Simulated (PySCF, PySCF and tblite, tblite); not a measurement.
# C₆H₁₀O₂Se: conformers and averaged spectra, part 3 of 4

PySCF and tblite. Atoms count from 0.

## (13) Shieldings, conformer 5: KT3/6-31G*

Job settings and geometry (Å):

```
{"job": {"xc": "KT3", "basis": "6-31G*", "kind": "nmr", "pop": false}, "charge": 0, "multiplicity": 1}
C      3.153120    -0.396055     0.191347
C      1.684084    -0.226804     0.477409
O      1.213187    -0.070774     1.571974
O      0.980241    -0.289469    -0.659847
C     -0.444337    -0.182016    -0.647247
C     -0.973414     1.137514    -0.081368
C     -2.482432     1.093286    -0.217337
Se    -3.016068    -0.771598     0.205876
C     -1.125378    -1.305673     0.123645
H      3.729179     0.224538     0.871597
H      3.369432    -0.144454    -0.841769
H      3.420750    -1.436247     0.368091
H     -0.709803    -0.251418    -1.709428
H     -0.555608     1.987018    -0.624674
H     -0.684095     1.213575     0.967600
H     -2.805661     1.302634    -1.238288
H     -2.988527     1.769857     0.468788
H     -0.738133    -1.374325     1.140631
H     -1.036343    -2.270337    -0.374462
```

Log:

```text
coarse grid: 73496 points
cycle   1  E = -2800.7185768988  dE =  2.893e-01  |g| = 1.072e+00  |ddm| = 4.277e+00
cycle   2  E = -2799.9272241374  dE =  7.914e-01  |g| = 2.177e+00  |ddm| = 3.002e+00
cycle   3  E = -2800.8759533443  dE = -9.487e-01  |g| = 5.982e-01  |ddm| = 2.468e+00
cycle   4  E = -2800.9489535240  dE = -7.300e-02  |g| = 1.537e-01  |ddm| = 6.083e-01
cycle   5  E = -2800.9525913990  dE = -3.638e-03  |g| = 7.288e-02  |ddm| = 1.882e-01
cycle   6  E = -2800.9537169694  dE = -1.126e-03  |g| = 1.154e-02  |ddm| = 7.307e-02
cycle   7  E = -2800.9537485211  dE = -3.155e-05  |g| = 3.816e-03  |ddm| = 1.593e-02
cycle   8  E = -2800.9537517609  dE = -3.240e-06  |g| = 1.264e-03  |ddm| = 5.346e-03
final grid: 156464 points
cycle   9  E = -2800.9538293392  dE =  1.106e-06  |g| = 2.507e-03  |ddm| = 5.119e-03
cycle  10  E = -2800.9538229866  dE =  6.353e-06  |g| = 5.591e-03  |ddm| = 8.468e-03
cycle  11  E = -2800.9538308616  dE = -7.875e-06  |g| = 9.045e-04  |ddm| = 5.802e-03
cycle  12  E = -2800.9538310341  dE = -1.725e-07  |g| = 8.881e-05  |ddm| = 8.057e-04
cycle  13  E = -2800.9538310360  dE = -1.903e-09  |g| = 1.562e-05  |ddm| = 1.026e-04
cycle  14  E = -2800.9538310360  dE = -6.094e-11  |g| = 3.285e-06  |ddm| = 1.919e-05
converged SCF energy = -2800.9538310360

GIAO shielding tensors (ppm)
atom      isotropic    diamagn.    paramagn.     s11        s22        s33       span
  0 C      172.235     253.396     -81.162    151.929    167.039    197.736     45.807
  1 C       43.483     246.345    -202.863    -36.374     82.618     84.205    120.579
  2 O      -43.403     402.907    -446.310   -276.992   -145.207    291.989    568.982
  3 O      135.745     399.712    -263.967      4.373    195.727    207.136    202.763
  4 C      113.595     241.716    -128.121     74.976    108.368    157.440     82.464
  5 C      160.702     251.035     -90.333    134.728    167.955    179.424     44.696
  6 C      166.134     247.004     -80.870    141.371    173.321    183.709     42.339
  7 Se    1738.609    2999.103   -1260.494   1374.273   1533.161   2308.393    934.120
  8 C      163.163     251.176     -88.013    131.753    176.096    181.640     49.887
  9 H       30.845      28.552       2.293     27.393     29.359     35.785      8.392
 10 H       30.772      30.283       0.489     26.447     31.021     34.849      8.403
 11 H       30.496      28.700       1.796     27.596     29.056     34.838      7.242
 12 H       28.005      31.647      -3.643     23.834     28.183     31.997      8.163
 13 H       30.493      32.027      -1.534     25.473     29.096     36.910     11.436
 14 H       29.044      32.738      -3.694     23.816     29.100     34.217     10.402
 15 H       29.692      29.540       0.152     23.510     27.679     37.888     14.378
 16 H       29.884      28.718       1.166     24.412     27.369     37.871     13.458
 17 H       28.302      31.623      -3.320     22.049     27.367     35.491     13.442
 18 H       30.060      30.429      -0.369     24.355     28.541     37.284     12.930
```

Run time: 40 s. Hardware: 1 thread of Arm Neoverse V2, shared host; peak memory 0.71 GiB.

This run: HOMO -4.82 eV, LUMO -0.79 eV; dipole 2.61 D.

## (14) Single-point energy, conformer 5: PBE0/def2-SVP

Changed since step 13:

```diff
@@ -1,2 +1,2 @@
-{"job": {"xc": "KT3", "basis": "6-31G*", "kind": "nmr", "pop": false}, "charge": 0, "multiplicity": 1}
+{"job": {"xc": "PBE0", "basis": "def2-SVP", "kind": "sp"}, "charge": 0, "multiplicity": 1}
 C      3.153120    -0.396055     0.191347
```

Log:

```text
coarse grid: 73496 points
cycle   1  E = -2785.2272446131  dE =  4.046e-01  |g| = 8.766e-01  |ddm| = 4.689e+00
cycle   2  E = -2784.9237431728  dE =  3.035e-01  |g| = 1.538e+00  |ddm| = 2.115e+00
cycle   3  E = -2785.3652285642  dE = -4.415e-01  |g| = 2.708e-01  |ddm| = 1.531e+00
cycle   4  E = -2785.3788163732  dE = -1.359e-02  |g| = 8.173e-02  |ddm| = 2.843e-01
cycle   5  E = -2785.3799388024  dE = -1.122e-03  |g| = 2.272e-02  |ddm| = 7.438e-02
cycle   6  E = -2785.3800537702  dE = -1.150e-04  |g| = 4.755e-03  |ddm| = 2.292e-02
cycle   7  E = -2785.3800587178  dE = -4.948e-06  |g| = 1.083e-03  |ddm| = 6.024e-03
final grid: 156464 points
cycle   8  E = -2785.3800587110  dE =  1.817e-07  |g| = 1.627e-03  |ddm| = 4.698e-03
cycle   9  E = -2785.3800576047  dE =  1.106e-06  |g| = 2.874e-03  |ddm| = 4.040e-03
cycle  10  E = -2785.3800592625  dE = -1.658e-06  |g| = 3.534e-04  |ddm| = 2.546e-03
cycle  11  E = -2785.3800592903  dE = -2.780e-08  |g| = 4.702e-05  |ddm| = 3.769e-04
cycle  12  E = -2785.3800592908  dE = -4.866e-10  |g| = 1.062e-05  |ddm| = 5.373e-05
converged SCF energy = -2785.3800592908
```

Run time: 17 s. Hardware: 1 thread of Arm Neoverse V2, shared host; peak memory 0.73 GiB.

In short: HOMO -5.97 eV, LUMO 0.15 eV; dipole 2.50 D.

## (15) Shieldings, conformer 6: KT3/6-31G*

Job settings and geometry (Å):

```
{"job": {"xc": "KT3", "basis": "6-31G*", "kind": "nmr", "pop": false}, "charge": 0, "multiplicity": 1}
C      2.944270    -0.099017    -0.016785
C      1.462878    -0.351997     0.112867
O      0.974352    -1.128386     0.885636
O      0.791852     0.399121    -0.767564
C     -0.632301     0.333505    -0.908995
C     -1.368434     1.134440     0.171467
C     -1.549046     0.292986     1.423254
Se    -1.995438    -1.515089     0.787548
C     -1.195198    -1.083971    -0.965751
H      3.409396    -0.159555     0.962973
H      3.125888     0.868647    -0.473148
H      3.373182    -0.875738    -0.647300
H     -0.779709     0.822934    -1.879915
H     -2.347400     1.403143    -0.231501
H     -0.819998     2.052553     0.391187
H     -2.362275     0.658837     2.049433
H     -0.636672     0.221675     2.013378
H     -0.422714    -1.816080    -1.195998
H     -1.982437    -1.148757    -1.718249
```

Log:

```text
coarse grid: 73496 points
cycle   1  E = -2800.7018310398  dE =  3.096e-01  |g| = 1.083e+00  |ddm| = 4.271e+00
cycle   2  E = -2799.8359683189  dE =  8.659e-01  |g| = 2.252e+00  |ddm| = 3.311e+00
cycle   3  E = -2800.8617664817  dE = -1.026e+00  |g| = 6.201e-01  |ddm| = 2.726e+00
cycle   4  E = -2800.9400335072  dE = -7.827e-02  |g| = 1.578e-01  |ddm| = 6.437e-01
cycle   5  E = -2800.9439062982  dE = -3.873e-03  |g| = 7.203e-02  |ddm| = 1.866e-01
cycle   6  E = -2800.9450033983  dE = -1.097e-03  |g| = 1.214e-02  |ddm| = 7.132e-02
cycle   7  E = -2800.9450394122  dE = -3.601e-05  |g| = 3.203e-03  |ddm| = 1.578e-02
cycle   8  E = -2800.9450415245  dE = -2.112e-06  |g| = 1.104e-03  |ddm| = 4.062e-03
final grid: 156464 points
cycle   9  E = -2800.9449928189  dE =  4.041e-07  |g| = 2.041e-03  |ddm| = 5.027e-03
cycle  10  E = -2800.9449893084  dE =  3.511e-06  |g| = 4.432e-03  |ddm| = 6.056e-03
cycle  11  E = -2800.9449936705  dE = -4.362e-06  |g| = 8.529e-04  |ddm| = 4.283e-03
cycle  12  E = -2800.9449938235  dE = -1.531e-07  |g| = 1.056e-04  |ddm| = 8.028e-04
cycle  13  E = -2800.9449938264  dE = -2.851e-09  |g| = 2.101e-05  |ddm| = 1.434e-04
cycle  14  E = -2800.9449938265  dE = -9.823e-11  |g| = 3.814e-06  |ddm| = 2.578e-05
converged SCF energy = -2800.9449938265

GIAO shielding tensors (ppm)
atom      isotropic    diamagn.    paramagn.     s11        s22        s33       span
  0 C      172.277     253.570     -81.292    151.886    167.101    197.845     45.959
  1 C       44.779     247.293    -202.514    -39.088     84.152     89.272    128.360
  2 O      -48.177     402.270    -450.447   -284.185   -142.856    282.510    566.695
  3 O      113.894     399.708    -285.814     -3.754    159.284    186.152    189.906
  4 C      112.473     240.375    -127.902     87.818    113.619    135.983     48.165
  5 C      149.593     248.363     -98.770    123.482    158.320    166.977     43.494
  6 C      154.972     248.399     -93.428    123.652    162.804    178.458     54.806
  7 Se    1570.186    2998.456   -1428.270   1209.226   1374.560   2126.772    917.547
  8 C      154.662     248.762     -94.099    121.695    165.558    176.733     55.038
  9 H       30.887      29.032       1.854     27.311     29.549     35.800      8.489
 10 H       30.832      30.437       0.395     26.379     30.983     35.132      8.753
 11 H       30.539      28.791       1.748     27.569     28.991     35.057      7.488
 12 H       27.670      30.665      -2.995     23.881     26.813     32.317      8.437
 13 H       30.461      30.805      -0.343     25.547     28.286     37.551     12.004
 14 H       29.955      31.079      -1.124     25.582     27.670     36.611     11.029
 15 H       29.600      29.338       0.263     24.120     26.901     37.781     13.661
 16 H       29.228      31.370      -2.142     25.287     26.646     35.750     10.462
 17 H       29.188      30.825      -1.637     25.178     27.002     35.385     10.207
 18 H       29.254      29.728      -0.475     22.765     27.559     37.437     14.672
```

It took 41 s on 1 thread of Arm Neoverse V2, shared host; peak memory 0.69 GiB.

Key values: HOMO -4.35 eV, LUMO -0.57 eV; dipole 3.29 D.

## (16) Single-point energy, conformer 6: PBE0/def2-SVP

Changed since step 15:

```diff
@@ -1,2 +1,2 @@
-{"job": {"xc": "KT3", "basis": "6-31G*", "kind": "nmr", "pop": false}, "charge": 0, "multiplicity": 1}
+{"job": {"xc": "PBE0", "basis": "def2-SVP", "kind": "sp"}, "charge": 0, "multiplicity": 1}
 C      2.944270    -0.099017    -0.016785
```

Log:

```text
coarse grid: 73496 points
cycle   1  E = -2785.2119843609  dE =  4.226e-01  |g| = 8.886e-01  |ddm| = 4.678e+00
cycle   2  E = -2784.8824242356  dE =  3.296e-01  |g| = 1.585e+00  |ddm| = 2.368e+00
cycle   3  E = -2785.3559526225  dE = -4.735e-01  |g| = 2.831e-01  |ddm| = 1.700e+00
cycle   4  E = -2785.3706785697  dE = -1.473e-02  |g| = 8.459e-02  |ddm| = 2.983e-01
cycle   5  E = -2785.3718841842  dE = -1.206e-03  |g| = 2.300e-02  |ddm| = 7.847e-02
cycle   6  E = -2785.3720017847  dE = -1.176e-04  |g| = 4.983e-03  |ddm| = 2.368e-02
cycle   7  E = -2785.3720072763  dE = -5.492e-06  |g| = 1.005e-03  |ddm| = 6.017e-03
final grid: 156464 points
cycle   8  E = -2785.3719070689  dE =  1.087e-07  |g| = 1.642e-03  |ddm| = 6.434e-03
cycle   9  E = -2785.3719057311  dE =  1.338e-06  |g| = 3.083e-03  |ddm| = 4.377e-03
cycle  10  E = -2785.3719076265  dE = -1.895e-06  |g| = 3.254e-04  |ddm| = 2.872e-03
cycle  11  E = -2785.3719076504  dE = -2.392e-08  |g| = 4.587e-05  |ddm| = 3.431e-04
cycle  12  E = -2785.3719076508  dE = -4.156e-10  |g| = 1.194e-05  |ddm| = 5.294e-05
converged SCF energy = -2785.3719076508
```

It took 18 s on 1 thread of Arm Neoverse V2, shared host; peak memory 0.73 GiB.

This run: HOMO -5.49 eV, LUMO 0.36 eV; dipole 3.17 D.

## (17) Boltzmann average: properties at KT3/6-31G*

Job settings and geometry (Å):

```
{"job": {"study": "conf", "smiles": "CC(=O)O[C@@H]1CC[Se]C1", "search": {"seed": 7582, "n_embed": 150, "ff_keep": 22, "window": 5.0, "nmax": 10, "temps": [298.15, 320, 350, 450, 600], "t_ref": 298.15, "order": 0.0005, "w0": 200.0}, "level": {"nmr": {"xc": "KT3", "basis": "6-31G*"}, "sp": {"xc": "PBE0", "basis": "def2-SVP"}}, "kind": "conf"}, "charge": 0, "multiplicity": 1}
C      2.804444     0.635627    -0.797438
C      1.787662    -0.413603    -0.440370
O      2.027986    -1.568084    -0.207826
O      0.556616     0.110823    -0.405048
C     -0.513205    -0.754365    -0.022309
C     -1.808899    -0.132336    -0.529281
C     -2.008957     1.174189     0.219304
Se    -1.468984     0.819655     2.088628
C     -0.600486    -0.848546     1.493165
H      3.171790     1.084318     0.124005
H      2.349215     1.410525    -1.406044
H      3.640076     0.174570    -1.315172
H     -0.330236    -1.747678    -0.453018
H     -2.627355    -0.824055    -0.325116
H     -1.755765     0.046174    -1.603869
H     -3.042690     1.515818     0.205083
H     -1.357334     1.956967    -0.168439
H      0.383233    -0.935378     1.951821
H     -1.216913    -1.695372     1.796159
```

Log:

```text
conformer  sym    E(xTB)   E(DFT)   G(298.15 K)  weight  dipole/D
    1     C1      0.000    0.000    0.000   0.4561    1.959
    2     C1      0.071    0.194    0.196   0.3277    0.510
    3     C1      0.296    0.880    0.874   0.1044    1.807
    4     C1      0.424    0.859    0.839   0.1106    2.699
    5     C1      1.168    3.228    3.526   0.0012    2.500
    6     C1      3.145    7.755    8.334   0.0000    3.171

mean shielding (ppm) by class
class atoms        298.15 K      320 K      350 K      450 K      600 K
  0 C  0            173.018    173.021    173.025    173.031    173.033
  1 C  1             44.092     44.091     44.091     44.088     44.082
  2 O  2            -36.307    -36.302    -36.299    -36.311    -36.363
  3 O  3             123.68    123.649    123.615    123.553    123.557
  4 C  4            118.448    118.443    118.437    118.413    118.368
  5 C  5            155.795     155.83    155.875      156.0    156.139
  6 C  6            161.358    161.446    161.554    161.837    162.114
  7 Se 7             1722.3   1722.435   1722.619   1723.177   1723.794
  8 C  8            155.902    155.996    156.112    156.419    156.731
  9 H  9,10,11       30.665     30.665     30.665     30.666     30.667
 10 H  12            26.938     26.945     26.955     26.981     27.009
 11 H  13            30.608     30.597     30.584     30.549     30.517
 12 H  14             30.16     30.167     30.175     30.195     30.208
 13 H  15            29.641     29.639     29.637     29.631     29.625
 14 H  16            29.356     29.368     29.382     29.419     29.455
 15 H  17            29.524     29.527     29.531     29.538     29.538
 16 H  18            29.431     29.432     29.433     29.437     29.443
```

Wall time 6 min (1 thread of Arm Neoverse V2, shared host). This counts the runs that the step sums up.

The search (ETKDG and KDG, UFF, GFN2-xTB) embedded 150 structures, kept 10 distinct ones after the force field and 6 after xTB; 6 were carried on (window 5.0 kcal/mol at the search's own energies). Energies: PBE0/def2-SVP with D3(BJ).

The conformers at 298 K:

| no. | group | mirror pair | ΔE xTB | ΔE DFT | ΔG | weight (%) | μ (D) | O2–C1–O3–C4 (°) | C1–O3–C4–C5 (°) | A, B, C (GHz) |
| --- | --- | --- | --- | --- | --- | --- | --- | --- | --- | --- |
| 1 | C1 | no | 0.00 | 0.00 | 0.00 | 45.6 | 1.96 | 2 | -160 | 2.25, 0.64, 0.62 |
| 2 | C1 | no | 0.07 | 0.19 | 0.20 | 32.8 | 0.51 | 0 | -84 | 2.63, 0.60, 0.57 |
| 3 | C1 | no | 0.30 | 0.88 | 0.87 | 10.4 | 1.81 | 0 | -81 | 3.53, 0.50, 0.46 |
| 4 | C1 | no | 0.42 | 0.86 | 0.84 | 11.1 | 2.70 | 0 | -161 | 3.05, 0.53, 0.48 |
| 5 | C1 | no | 1.17 | 3.23 | 3.53 | 0.1 | 2.50 | -1 | 60 | 3.17, 0.55, 0.52 |
| 6 | C1 | no | 3.15 | 7.75 | 8.33 | 0.0 | 3.17 | -2 | 80 | 2.22, 0.79, 0.72 |

Energies in kcal/mol. ΔG holds xTB vibrations and rotation, symmetry numbers and mirror pairs.

Weights (%) by temperature:

| no. | 298 K | 320 K | 350 K | 450 K | 600 K |
| --- | --- | --- | --- | --- | --- |
| 1 | 45.6 | 44.2 | 42.6 | 38.4 | 34.6 |
| 2 | 32.8 | 32.5 | 32.2 | 31.1 | 29.8 |
| 4 | 11.1 | 11.9 | 12.8 | 15.3 | 17.5 |
| 3 | 10.4 | 11.2 | 12.1 | 14.5 | 16.6 |
| 5 | 0.1 | 0.2 | 0.3 | 0.7 | 1.5 |
| 6 | 0.0 | 0.0 | 0.0 | 0.0 | 0.0 |

Other ways of weighting, at the same temperature:

| scheme | 1 | 2 | 4 | 3 | 5 | 6 | mean μ (D) |
| --- | --- | --- | --- | --- | --- | --- | --- |
| DFT free energy | 46 | 33 | 11 | 10 | 0 | 0 | 1.55 |
| DFT energy, symmetry counted | 46 | 33 | 11 | 10 | 0 | 0 | 1.55 |
| DFT energy alone | 46 | 33 | 11 | 10 | 0 | 0 | 1.55 |
| xTB energy, symmetry counted | 32 | 28 | 16 | 19 | 4 | 0 | 1.66 |
| xTB free energy | 32 | 29 | 16 | 20 | 3 | 0 | 1.65 |
| lowest conformer only | 100 | 0 | 0 | 0 | 0 | 0 | 1.96 |
| equal weights | 17 | 17 | 17 | 17 | 17 | 17 | 2.11 |
| conformers found from three starts alone | 0 | 76 | 0 | 24 | 0 | 0 | 0.82 |

Shifts against references run at the same level (¹H TMS 32.56, ¹⁷O H2O 316.1, ¹³C TMS 193.0 ppm of shielding), by class of atoms, at 298 K:

| atoms | environment | no. 1 | no. 2 | no. 4 | average |
| --- | --- | --- | --- | --- | --- |
| C1 | ester carbonyl carbon | 149.0 | 148.9 | 148.9 | 148.9 |
| C4 | sp3 CH bonded to O | 74.2 | 75.1 | 74.4 | 74.6 |
| C5 | sp3 CH2 in a ring | 37.3 | 38.4 | 35.8 | 37.2 |
| C8 | sp3 CH2 bonded to Se | 38.9 | 37.4 | 32.5 | 37.1 |
| C6 | sp3 CH2 bonded to Se | 33.3 | 32.1 | 27.0 | 31.7 |
| C0 | methyl carbon α to a carbonyl | 20.1 | 19.9 | 19.8 | 20.0 |
| H12 | hydrogen on an sp3 CH bonded to O | 5.74 | 5.68 | 5.32 | 5.62 |
| H16 | hydrogen on an sp3 CH2 bonded to Se | 3.45 | 3.21 | 2.66 | 3.20 |
| H18 | hydrogen on an sp3 CH2 bonded to Se | 3.12 | 3.15 | 3.36 | 3.13 |
| H17 | hydrogen on an sp3 CH2 bonded to Se | 3.16 | 2.97 | 2.66 | 3.04 |
| H15 | hydrogen on an sp3 CH2 bonded to Se | 2.94 | 2.82 | 3.00 | 2.92 |
| H14 | hydrogen on an sp3 CH2 in a ring | 2.35 | 2.76 | 2.19 | 2.40 |
| H13 | hydrogen on an sp3 CH2 in a ring | 1.81 | 1.78 | 2.25 | 1.95 |
| H9, H10, H11 | hydrogen on a methyl carbon α to a carbonyl | 1.90 | 1.90 | 1.88 | 1.90 |
| O2 | ester carbonyl oxygen | 353.6 | 350.5 | 353.9 | 352.4 |
| O3 | ester alkoxy oxygen | 191.3 | 192.9 | 195.0 | 192.4 |
| Se7 | selenium bonded to 2 C, in a 5-membered ring | 1732 (σ) | 1700 (σ) | 1729 (σ) | 1722 (σ) |

Effective distances for nuclear Overhauser effects, ⟨r⁻⁶⟩^(−1/6) over all pairs of two classes (Å): H13···H14 1.77; H15···H16 1.78; H17···H18 1.78; H12···H18 2.42; H14···H16 2.43; H13···H15 2.44; H12···H13 2.47; H12···H14 2.62.

## (18) Shieldings, conformer 1: CAM-B3LYP/cc-pVDZ

Job settings and geometry (Å):

```
{"job": {"xc": "CAM-B3LYP", "basis": "cc-pVDZ", "kind": "nmr", "pop": false}, "charge": 0, "multiplicity": 1}
C      2.804444     0.635627    -0.797438
C      1.787662    -0.413603    -0.440370
O      2.027986    -1.568084    -0.207826
O      0.556616     0.110823    -0.405048
C     -0.513205    -0.754365    -0.022309
C     -1.808899    -0.132336    -0.529281
C     -2.008957     1.174189     0.219304
Se    -1.468984     0.819655     2.088628
C     -0.600486    -0.848546     1.493165
H      3.171790     1.084318     0.124005
H      2.349215     1.410525    -1.406044
H      3.640076     0.174570    -1.315172
H     -0.330236    -1.747678    -0.453018
H     -2.627355    -0.824055    -0.325116
H     -1.755765     0.046174    -1.603869
H     -3.042690     1.515818     0.205083
H     -1.357334     1.956967    -0.168439
H      0.383233    -0.935378     1.951821
H     -1.216913    -1.695372     1.796159
```

Log:

```text
coarse grid: 73496 points
cycle   1  E = -2786.4199147753  dE =  7.973e-01  |g| = 9.411e-01  |ddm| = 7.859e+00
cycle   2  E = -2786.2605513448  dE =  1.594e-01  |g| = 1.370e+00  |ddm| = 2.818e+00
cycle   3  E = -2786.5950548505  dE = -3.345e-01  |g| = 1.749e-01  |ddm| = 1.640e+00
cycle   4  E = -2786.6000392088  dE = -4.984e-03  |g| = 7.687e-02  |ddm| = 2.826e-01
cycle   5  E = -2786.6010809599  dE = -1.042e-03  |g| = 1.455e-02  |ddm| = 9.662e-02
cycle   6  E = -2786.6011300927  dE = -4.913e-05  |g| = 4.110e-03  |ddm| = 3.020e-02
cycle   7  E = -2786.6011345153  dE = -4.423e-06  |g| = 1.003e-03  |ddm| = 8.708e-03
final grid: 156464 points
cycle   8  E = -2786.6011149441  dE = -1.566e-07  |g| = 1.008e-03  |ddm| = 3.937e-03
cycle   9  E = -2786.6011148138  dE =  1.303e-07  |g| = 1.369e-03  |ddm| = 3.070e-03
cycle  10  E = -2786.6011151713  dE = -3.575e-07  |g| = 1.562e-04  |ddm| = 1.683e-03
cycle  11  E = -2786.6011151768  dE = -5.567e-09  |g| = 5.437e-05  |ddm| = 2.647e-04
cycle  12  E = -2786.6011151776  dE = -7.512e-10  |g| = 2.062e-05  |ddm| = 1.177e-04
converged SCF energy = -2786.6011151776

GIAO shielding tensors (ppm)
atom      isotropic    diamagn.    paramagn.     s11        s22        s33       span
  0 C      176.596     249.060     -72.463    153.853    171.324    204.612     50.759
  1 C       30.354     253.709    -223.355    -64.160     63.962     91.259    155.419
  2 O      -71.697     404.090    -475.787   -351.315   -186.437    322.662    673.977
  3 O      134.343     396.801    -262.458    -25.307    211.897    216.439    241.746
  4 C      121.313     246.486    -125.173     98.956    126.076    138.906     39.950
  5 C      159.423     248.113     -88.690    138.116    161.991    178.161     40.045
  6 C      166.593     246.128     -79.535    127.605    180.222    191.953     64.348
  7 Se    1733.831    2996.360   -1262.529   1327.744   1513.520   2360.229   1032.485
  8 C      159.479     247.631     -88.152    127.402    161.640    189.395     61.992
  9 H       29.704      29.292       0.412     26.490     28.631     33.991      7.502
 10 H       29.957      31.484      -1.527     25.294     30.833     33.745      8.451
 11 H       30.043      25.952       4.091     26.066     28.109     35.953      9.887
 12 H       26.249      33.701      -7.452     22.461     25.899     30.386      7.925
 13 H       30.208      30.104       0.104     25.642     27.195     37.786     12.144
 14 H       29.636      31.526      -1.890     24.945     26.969     36.993     12.049
 15 H       29.103      28.432       0.671     23.248     26.544     37.515     14.267
 16 H       28.636      32.332      -3.696     23.863     25.563     36.482     12.619
 17 H       28.924      32.784      -3.860     23.675     27.714     35.385     11.710
 18 H       28.963      30.615      -1.652     22.213     27.343     37.334     15.120
```

It took 50 s on 1 thread of Arm Neoverse V2, shared host; peak memory 1 GiB.

Key values: HOMO -7.19 eV, LUMO 1.61 eV; dipole 1.93 D.

(Part 3 of 4 ends here.)
